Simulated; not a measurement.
**Sn3GeSe4: levels at named points**

Aim: the gap, band edges and levels at named points of Sn3GeSe4.

Program: an electronic-structure code. Level of theory: DFT PBE+D3(BJ), scalar-relativistic, plane waves, PAW. These are calculated values, not measurements.

That is the level of the relaxation; later steps name their own.

**1. The starting structure**

Symmetry: P2_1, No. 4, monoclinic system. The conventional cell has a = 8.266 Å, b = 4.400 Å, c = 11.265 Å, α = 90.00°, β = 90.00°, γ = 90.00°. Around Ge (site symmetry 1) lie 3 Se at 2.66 to 2.80 Å. Sn (site symmetry 1) is surrounded by 3 Se at 2.66 to 2.80 Å. Around Se (site symmetry 1) lie 2 Ge at 2.66 to 2.80 Å and 1 Sn at 2.80 Å. Around Se (site symmetry 1) lie 2 Sn at 2.66 to 2.80 Å and 1 Ge at 2.80 Å. Se (site symmetry 1) has 3 Sn at 2.66 to 2.80 Å as nearest neighbours.

Coordinates:

```cif
data_structure
_symmetry_space_group_name_H-M 'P 1'
_symmetry_Int_Tables_number 1
_cell_length_a 11.2651
_cell_length_b 8.2664
_cell_length_c 4.3995
_cell_angle_alpha 90.000
_cell_angle_beta 90.000
_cell_angle_gamma 90.000
_cell_volume 409.69
loop_
_atom_site_label
_atom_site_type_symbol
_atom_site_fract_x
_atom_site_fract_y
_atom_site_fract_z
_atom_site_occupancy
Ge1 Ge 0.12300 0.12500 0.09100 1
Sn1 Sn 0.12300 0.62500 0.09100 1
Ge2 Ge 0.37700 0.37500 0.59100 1
Sn2 Sn 0.37700 0.87500 0.59100 1
Sn3 Sn 0.62300 0.12500 0.40900 1
Sn4 Sn 0.62300 0.62500 0.40900 1
Sn5 Sn 0.87700 0.37500 0.90900 1
Sn6 Sn 0.87700 0.87500 0.90900 1
Se1 Se 0.35700 0.12500 0.01600 1
Se2 Se 0.35700 0.62500 0.01600 1
Se3 Se 0.14300 0.37500 0.51600 1
Se4 Se 0.14300 0.87500 0.51600 1
Se5 Se 0.85700 0.12500 0.48400 1
Se6 Se 0.85700 0.62500 0.48400 1
Se7 Se 0.64300 0.37500 0.98400 1
Se8 Se 0.64300 0.87500 0.98400 1
```

**2. Quick check of gap, pressure and forces**

input.yaml reads:

```yaml
crystal:
  lattice:
    - [11.26514709, 0.0, 0.0]
    - [0.0, 8.26636888, 0.0]
    - [0.0, 0.0, 4.3995233]
  atoms:
    - { symbol: Ge, position: [0.123, 0.125, 0.091] }
    - { symbol: Sn, position: [0.123, 0.625, 0.091] }
    - { symbol: Ge, position: [0.377, 0.375, 0.591] }
    - { symbol: Sn, position: [0.377, 0.875, 0.591] }
    - { symbol: Sn, position: [0.623, 0.125, 0.409] }
    - { symbol: Sn, position: [0.623, 0.625, 0.409] }
    - { symbol: Sn, position: [0.877, 0.375, 0.909] }
    - { symbol: Sn, position: [0.877, 0.875, 0.909] }
    - { symbol: Se, position: [0.357, 0.125, 0.016] }
    - { symbol: Se, position: [0.357, 0.625, 0.016] }
    - { symbol: Se, position: [0.143, 0.375, 0.516] }
    - { symbol: Se, position: [0.143, 0.875, 0.516] }
    - { symbol: Se, position: [0.857, 0.125, 0.484] }
    - { symbol: Se, position: [0.857, 0.625, 0.484] }
    - { symbol: Se, position: [0.643, 0.375, 0.984] }
    - { symbol: Se, position: [0.643, 0.875, 0.984] }
basis:
  ecutwfc: 420
kpoints:
  mp_grid: { grid: [2, 2, 4] }
hamiltonian:
  xc: pbe
  dispersion: d3bj
scf:
  occupations: { method: gaussian, width: 0.1 }
output:
  forces: true
  stress: true
  eigenvalues: true
```

Run with:

```bash
$ dft run input.yaml --threads 4 --pin off --max-ram 10240MiB --backend cpu --events-out ev --progress --plain --runs-dir out
```

The log of the run, shortened:

```text
Warning: RAYON_NUM_THREADS=4 ignored (pool sized by the plan → 4); use --threads N
[...]
Pseudopotentials: kind: paw
Pseudopotential: Ge, paw, valence charge 14, recommended cutoff 420 eV (normal), Ge.paw
Pseudopotential: Sn, paw, valence charge 14, recommended cutoff 420 eV (normal), Sn.paw
Pseudopotential: Se, paw, valence charge 16, recommended cutoff 420 eV (normal), Se.paw
Functional definition: PBE
[...]
Crystal: 16 atoms, lattice volume = 409.692 Å³
Basis set: ecut = 420 eV, 8037 PW (Γ), exchange–correlation on 160×120×60 points (8 copies of the dense FFT grid, shifted against one another)
Bands: 144, of which v1, the nominal top of the filled ones, is band 120 counted from 1 (119 counted from 0)
[...]
E sigma→0 (E₀):  -88499.329941 eV
Fermi energy:    9.282758 eV
[...]
--- Forces (eV/Å), atoms counted from 1 ---
  atom   1  Ge     0.61147365     0.04872908     0.47501565
  atom   2  Sn    -0.44689286    -0.05361906    -0.04931287
  atom   3  Ge    -0.61147365    -0.04872908     0.47501565
  atom   4  Sn     0.44689286     0.05361906    -0.04931287
  atom   5  Sn    -0.55463681     0.00323656     0.10557195
  atom   6  Sn    -0.55886417    -0.00230791     0.10072170
  atom   7  Sn     0.55463681    -0.00323656     0.10557195
  atom   8  Sn     0.55886417     0.00230791     0.10072170
[...]
--- Stress (GPa, compression-positive) ---
        2.418146       0.012354       0.000000
        0.012354      -0.628852       0.000000
        0.000000       0.000000      -1.073171
  P = ⅓ Tr σ = 0.2387 GPa (2.387 kbar)
--- Band table (eV; the first three rows and the last of 12) ---
[...]
```

It took 20 s on 4 threads of Intel Xeon at 2.70GHz, shared host; peak memory 1.6 GiB.

The probe gives pressure 0.2 GPa, largest force 0.78 eV/Å, gap on this mesh 0.85 eV. With stress or forces this large, a rough relaxation on a coarse mesh goes ahead of the careful one.

**3. Rough relaxation on the coarse mesh**

input.yaml: that of step 2 with these lines changed.

```diff
@@ -25,3 +25,3 @@
 kpoints:
-  mp_grid: { grid: [2, 2, 4] }
+  mp_grid: { grid: [2, 4, 4] }
 hamiltonian:
@@ -35 +35,6 @@
   eigenvalues: true
+relax:
+  adjacent_minimum: "off"
+  f_tol: 0.05
+  max_steps: 80
+  cell: { stress_tol: 0.5 }
```

Run with:

```bash
$ dft run input.yaml --threads 4 --pin off --max-ram 10240MiB --backend cpu --events-out ev --progress --plain --runs-dir out
```

The log of the run:

```text
Warning: RAYON_NUM_THREADS=4 ignored (pool sized by the plan → 4); use --threads N
Engine: dft, x86_64-unknown-linux-gnu
Pseudopotentials: kind: paw
Pseudopotential: Ge, paw, valence charge 14, recommended cutoff 420 eV (normal), Ge.paw
Pseudopotential: Sn, paw, valence charge 14, recommended cutoff 420 eV (normal), Sn.paw
Pseudopotential: Se, paw, valence charge 16, recommended cutoff 420 eV (normal), Se.paw
Functional definition: PBE
  parameter kappa = 0.804
  parameter beta = 0.06672455060314922
  exchange = pbe_x(kappa = kappa, mu = beta*pi^2/3)
  correlation = pbe_c(beta = beta)
Crystal: 16 atoms, lattice volume = 409.692 Å³
Basis set: ecut = 420 eV, 8037 PW (Γ), exchange–correlation on 160×120×60 points (8 copies of the dense FFT grid, shifted against one another)
Bands: 144, of which v1, the nominal top of the filled ones, is band 120 counted from 1 (119 counted from 0)
Symmetry: 2 space group operations
Space group: P21 (ITA 4), of the structure as read, at distance tolerance 7.4e-5 Å
k-points: 18 of 32 (time reversal used)
Non-local potential: Ge, projectors of the file, l = 0: 2, l = 1: 2, l = 2: 3, l = 3: 1
Non-local potential: Sn, projectors of the file, l = 0: 2, l = 1: 2, l = 2: 2, l = 3: 2
Non-local potential: Se, projectors of the file, l = 0: 2, l = 1: 2, l = 2: 3, l = 3: 1
PAW form: soft (Blöchl's): semilocal exchange-correlation on the pseudo side does not see the compensation charge
PAW one-centre angular grid: Ge, 590 points (default); XC on 64 Gauss nodes
PAW one-centre angular grid: Sn, 590 points (default); XC on 64 Gauss nodes
PAW one-centre angular grid: Se, 590 points (default); XC on 64 Gauss nodes
Initial density: superposition of atomic densities (neutral atoms: chi_scale 0, normalization atom), corrected by the library's trained network
Initial wavefunctions: pseudopotential atomic-orbital guess
Functional: x = pbe(κ = 0.804, μ = 0.2195149727645171), c = pbe(β = 0.06672455060314922)
SCF iter   1: F=—  HF=-88499.228254 eV  |F-HF|=—  |Δ(HF+E_count)|=         —  Δρ=1.38e-3  dr2=9.89e-3  ethr=1.77e-3  ⟨swp⟩=6.2  Hψ=9563  notcnv=0  defer=7
preconditioner: auto → Resta (q_TF=auto, 2.496 Å⁻¹)  ε∞=2.9  [insulator: Δε(μ)=0.832 eV  Ē_g=15.650 eV  σ=0.100 eV  W_gap=1.00  n_scr=108 (ndim 8)  ℏωp=21.7 eV  f_vac=0.001  D(μ)=0.00/eV (n_scr^D=0)  ε∞_Penn≈2.9]
SCF iter   2: F=—  HF=-88499.223149 eV  |F-HF|=—  |Δ(HF+E_count)|=   5.11e-3  Δρ=6.97e-4  dr2=2.08e-3  ethr=4.12e-6  ⟨swp⟩=2.0  Hψ=5168  notcnv=0  defer=17
SCF iter   3: F=—  HF=-88499.223699 eV  |F-HF|=—  |Δ(HF+E_count)|=   5.50e-4  Δρ=2.62e-4  dr2=2.39e-4  ethr=8.69e-7  ⟨swp⟩=2.0  Hψ=3524  notcnv=0  defer=17
SCF iter   4: F=—  HF=-88499.223777 eV  |F-HF|=—  |Δ(HF+E_count)|=   7.88e-5  Δρ=9.51e-5  dr2=3.33e-5  ethr=9.94e-8  ⟨swp⟩=2.0  Hψ=4424  notcnv=0  defer=17
SCF iter   5: F=—  HF=-88499.223837 eV  |F-HF|=—  |Δ(HF+E_count)|=   5.97e-5  Δρ=2.16e-5  dr2=2.09e-6  ethr=1.39e-8  ⟨swp⟩=2.0  Hψ=3524  notcnv=0  defer=17
SCF iter   6: F=—  HF=-88499.223837 eV  |F-HF|=—  |Δ(HF+E_count)|=   1.08e-7  Δρ=8.76e-6  dr2=2.83e-7  ethr=8.71e-10  ⟨swp⟩=2.0  Hψ=4424  notcnv=0  defer=17
SCF iter   7: F=-88499.223838 eV  HF=-88499.223838 eV  |F-HF|=2.95e-9  |Δ(HF+E_count)|=   2.67e-7  Δρ=2.02e-6  dr2=1.87e-8  ethr=4.17e-11  ⟨swp⟩=9.1  Hψ=12382  notcnv=0
SCF 1 converged in 7 iterations: F = -88499.223838 eV  dr2 = 1.87e-8
relax step   1: F+E_penalty+E_count = -88499.22383751 eV  Δ(F+E_penalty+E_count) = +0.000e0 eV  max|allowed force component| = 5.937e-1 eV/Å  Δτ_max = 0.0000 Å  P = +0.293 GPa  Ω = 409.692 Å³  (7 SCF iters, dr2 threshold 1.00e-7 eV, accepted)
[... 15 lines left out ...]
relax step   2: F+E_penalty+E_count = -88499.38326597 eV  Δ(F+E_penalty+E_count) = -1.594e-1 eV  max|allowed force component| = 5.806e-1 eV/Å  Δτ_max = 0.1929 Å  P = +0.210 GPa  Ω = 404.157 Å³  energy of the carried Pulay correction = +9.405e-4 eV  (7 SCF iters, dr2 threshold 1.60e-6 eV, accepted)
[... 12 lines left out ...]
relax step   3: F+E_penalty+E_count = -88499.60516884 eV  Δ(F+E_penalty+E_count) = -2.219e-1 eV  max|allowed force component| = 7.506e-2 eV/Å  Δτ_max = 0.1308 Å  P = -0.092 GPa  Ω = 410.817 Å³  energy of the carried Pulay correction = -1.896e-4 eV  (6 SCF iters, dr2 threshold 1.60e-6 eV, accepted)
[... 12 lines left out ...]
relax step   4: F+E_penalty+E_count = -88499.61122389 eV  Δ(F+E_penalty+E_count) = -6.055e-3 eV  max|allowed force component| = 4.013e-2 eV/Å  Δτ_max = 0.0160 Å  P = -0.093 GPa  Ω = 411.058 Å³  energy of the carried Pulay correction = -2.303e-4 eV  (6 SCF iters, dr2 threshold 3.52e-7 eV, accepted)
[... 13 lines left out ...]
relax step   5: F+E_penalty+E_count = -88499.61152782 eV  Δ(F+E_penalty+E_count) = -3.039e-4 eV  max|allowed force component| = 4.015e-2 eV/Å  Δτ_max = 0.0000 Å  P = -0.095 GPa  Ω = 411.058 Å³  stress off target by 1.43e-1 GPa  SCF on the basis re-selected at this cell (its energy is not comparable with the rows above)  (6 SCF iters)
basis re-selected at this cell: Δ(F+E_penalty+E_count) = -3.039e-4 eV, ΔP = -0.002 GPa vs the last step (what re-selecting the basis moved, of the pressure what is left beyond the Pulay correction that the steps carried, after the strain that the cell walked since its last selection, with what the two solves' SCF thresholds leave and, on support functions, any second-order correction that the steps lacked; it is no measure of the basis error at this ecutwfc). This SCF's stress stands 1.43e-1 GPa from its target on what of the cell is left free (relax.cell.stress_tol is 5.00e-1 GPa) and its largest allowed force component is 4.01e-2 eV/Å (relax.f_tol is 5.00e-2 eV/Å): within both
dispersion: the relaxed geometry stands within reach of a switch of an atom's C6, across which e_disp changes (each atom's share, over what another start of this relaxation can change, counted as every distance, since the cell relaxes too: site 0 (Ge), some 0.03 eV, crossed with nearer neighbours; site 1 (Sn), some 0.03 eV, crossed with farther neighbours; site 2 (Ge), some 0.03 eV, crossed with nearer neighbours; site 3 (Sn), some 0.03 eV, crossed with farther neighbours; and 4 more; some 0.24 eV in sum): a start on the other side of the switch can end at another minimum, lower or higher, and the walk did not compare the two: the deck asks for no search across the switch (relax.adjacent_minimum is not search) (hamiltonian.dispersion, Limitations)
SCF converged after 6 iterations
Free energy (F): -88499.611528 eV
Harris-Foulkes:  -88499.611528 eV  (|F-HF|=2.91e-11)
Internal energy: -88499.611528 eV  (E = F + TS)
E sigma→0 (E₀):  -88499.611528 eV
Fermi energy:    9.174741 eV
--- Per-component energies (eV) ---
  E_band       = -3845.673035
  E_kinetic    = 2279.845071
  E_local      = -29248.867436  (includes V_loc(G=0)·N_el)
  E_nonlocal   = -4134.210750
  E_hartree    = 14856.043245
  E_xc         = -3284.327155
  E_vxc        = -1493.810740  (∫ρ·V_xc dr)
  E_paw        = -44121.651201  (= ΣΔE_a)
  E_vpaw       = -960.712162  (= ΣTr[D̂ρ^β])
  E_aug_tail   = -0.004122  (compensation charges beyond the density's cutoff)
  E_ewald      = -24840.616074
  E_disp       = -5.823106  (pairwise vdW)
  E_smearing   = -0.000000  (= −TS)
  E_closure    = 0.000000  (closes the sum)
  Σ components = -88499.611528   (vs F -88499.611528, Δ=0.00e0)
--- Forces (eV/Å), atoms counted from 1 ---
  atom   1  Ge     0.01165293     0.00176809     0.03922811
  atom   2  Sn    -0.01726784     0.01243524     0.01881945
  atom   3  Ge    -0.01165293    -0.00176809     0.03922811
  atom   4  Sn     0.01726784    -0.01243524     0.01881945
  atom   5  Sn     0.00198764     0.00421259     0.00618468
  atom   6  Sn     0.02145045    -0.00245957    -0.00421380
  atom   7  Sn    -0.00198764    -0.00421259     0.00618468
  atom   8  Sn    -0.02145045     0.00245957    -0.00421380
  atom   9  Se    -0.00962571     0.04014831    -0.01854205
  atom  10  Se     0.01669562    -0.03014183    -0.03752461
  atom  11  Se     0.00962571    -0.04014831    -0.01854205
  atom  12  Se    -0.01669562     0.03014183    -0.03752461
  atom  13  Se     0.00073475    -0.00079780    -0.00260979
  atom  14  Se    -0.01351461     0.00364862    -0.00134220
  atom  15  Se    -0.00073475     0.00079780    -0.00260979
  atom  16  Se     0.01351461    -0.00364862    -0.00134220
  max |Σ_I F_I| component: 3.95e-7 eV/Å
--- Stress (GPa, compression-positive) ---
       -0.069995      -0.004371       0.000000
       -0.004371      -0.142736       0.000000
        0.000000       0.000000      -0.071843
  P = ⅓ Tr σ = -0.0949 GPa (-0.949 kbar)
--- Band table (eV; the first three rows and the last of 18) ---
  k-point 0: bands = ["-38.5903", "-38.5902", "-38.5893", "-38.5892", "-38.5633", "-38.5633", "-38.5553", "-38.5552", "-38.5476", "-38.5476", "-38.5088", "-38.5087", "-38.5053", "-38.5052", "-38.4862", "-38.4862", "-38.4736", "-38.4735", "-38.4689", "-38.4688", "-38.3589", "-38.3588", "-38.3567", "-38.3566", "-38.3446", "-38.3445", "-38.3425", "-38.3425", "-38.3390", "-38.3389", "-38.3338", "-38.3337", "-38.3298", "-38.3297", "-38.3287", "-38.3286", "-38.3251", "-38.3250", "-38.3214", "-38.3213", "-15.7274", "-15.7262", "-15.7224", "-15.7210", "-15.7006", "-15.6974", "-15.6900", "-15.6883", "-15.6812", "-15.6797", "-12.4298", "-12.4279", "-12.4256", "-12.4222", "-12.4163", "-12.4062", "-12.3953", "-12.3918", "-12.3795", "-12.3757", "-12.3289", "-12.3259", "-12.3259", "-12.3189", "-12.3125", "-12.3105", "-12.3101", "-12.3040", "-12.3039", "-12.3015", "-12.2956", "-12.2886", "-12.2836", "-12.2832", "-12.2770", "-12.2732", "-12.2704", "-12.2669", "-12.2612", "-12.2591", "-5.0049", "-4.5744", "-3.9045", "-3.8829", "-3.8687", "-3.7022", "-3.7013", "-3.3442", "0.7621", "0.8864", "1.5585", "1.7126", "1.8278", "2.8100", "3.3530", "3.7092", "4.1579", "5.3628", "5.3922", "5.5151", "5.5478", "5.6727", "6.0485", "6.0859", "6.5529", "6.7332", "6.7797", "6.9162", "6.9167", "7.0974", "7.2814", "7.3056", "7.3918", "7.5879", "7.9308", "7.9978", "8.2234", "8.2955", "8.2970", "8.4943", "9.5467", "9.9756", "9.9764", "10.3403", "10.3464", "10.6544", "10.6590", "11.3335", "11.3450", "11.8120", "11.8386", "11.9425", "11.9820", "12.3122", "12.4965", "12.5420", "13.1574", "13.6609", "13.6665", "13.7135", "14.0322", "14.0436", "14.3129", "14.9535"]
[... 3 lines left out ...]
--- Relaxed structure (4 steps of the walk, 4 accepted, 1 SCFs on fresh bases) ---
  F+E_penalty+E_count = -88499.61152782 eV   max|allowed force component| = 4.015e-2 eV/Å   (the final SCF, on the basis selected at the relaxed cell)
  cell:  # Å, volume = 411.0584 Å³
    - [11.460230947261033, -0.005447961013284541, 0.0]
    - [-0.003997715699570915, 8.24910717224101, 0.0]
    - [0.0, 0.0, 4.348137741334696]
  atoms:
    - { symbol: Ge, position: [0.13353611482387143, 0.12526606041794097, 0.11437860023962601] }
    - { symbol: Sn, position: [0.11800702065201743, 0.6249223685602464, 0.09004093417552844] }
    - { symbol: Ge, position: [0.36646388517612866, 0.3747339395820591, 0.6143786002396259] }
    - { symbol: Sn, position: [0.3819929793479827, 0.8750776314397539, 0.5900409341755284] }
    - { symbol: Sn, position: [0.617718753538554, 0.12612921497019017, 0.4120619935172832] }
    - { symbol: Sn, position: [0.6166322528732484, 0.6234933920321049, 0.41005379960737315] }
    - { symbol: Sn, position: [0.8822812464614462, 0.3738707850298098, 0.9120619935172835] }
    - { symbol: Sn, position: [0.8833677471267516, 0.8765066079678954, 0.9100537996073732] }
    - { symbol: Se, position: [0.35485691142859793, 0.13160886635130878, 0.016153336361318226] }
    - { symbol: Se, position: [0.35652137068187084, 0.6176873666272237, 0.010905190913506644] }
    - { symbol: Se, position: [0.14514308857140215, 0.36839113364869125, 0.5161533363613183] }
    - { symbol: Se, position: [0.14347862931812919, 0.8823126333727765, 0.5109051909135067] }
    - { symbol: Se, position: [0.8577695533391023, 0.12522445319519648, 0.4716529851867082] }
    - { symbol: Se, position: [0.857305823956769, 0.6250336772649294, 0.47475315999865614] }
    - { symbol: Se, position: [0.6422304466608981, 0.3747755468048035, 0.9716529851867083] }
    - { symbol: Se, position: [0.6426941760432311, 0.8749663227350708, 0.9747531599986563] }
```

Wall time 3.5 min (4 threads of Intel Xeon at 2.70GHz, shared host); peak memory 1.9 GiB.

Step by step:

```csv
step,energy from step 1 (eV/cell),largest force component (eV/Å),pressure (GPa),volume (Å³)
1,0.0000,0.5937,0.29,409.69
2,-0.1594,0.5806,0.21,404.16
3,-0.3813,0.0751,-0.09,410.82
4,-0.3874,0.0401,-0.09,411.06
5,-0.3877,0.0401,-0.09,411.06
```

Step 1 is the start. Step 5 repeats the geometry before it on a plane-wave basis chosen anew for that cell, so its energy need not be comparable with the rows above.

|  | before | after | change |
| --- | --- | --- | --- |
| a (Å) | 11.265 | 11.460 | +1.7 % |
| b (Å) | 8.266 | 8.249 | -0.2 % |
| c (Å) | 4.400 | 4.348 | -1.2 % |
| γ (°) | 90.00 | 90.06 | +0.1 % |
| volume (Å³/atom) | 25.61 | 25.69 | +0.3 % |
| shortest distance (Å) | 2.657 | 2.573 | -3.2 % |
| space group (0.01 Å) | P2_1 | P2_1 | same |

The run keeps the 2 symmetry operations of the start, so it could not have lowered the symmetry.

[end of part 1 of 4]
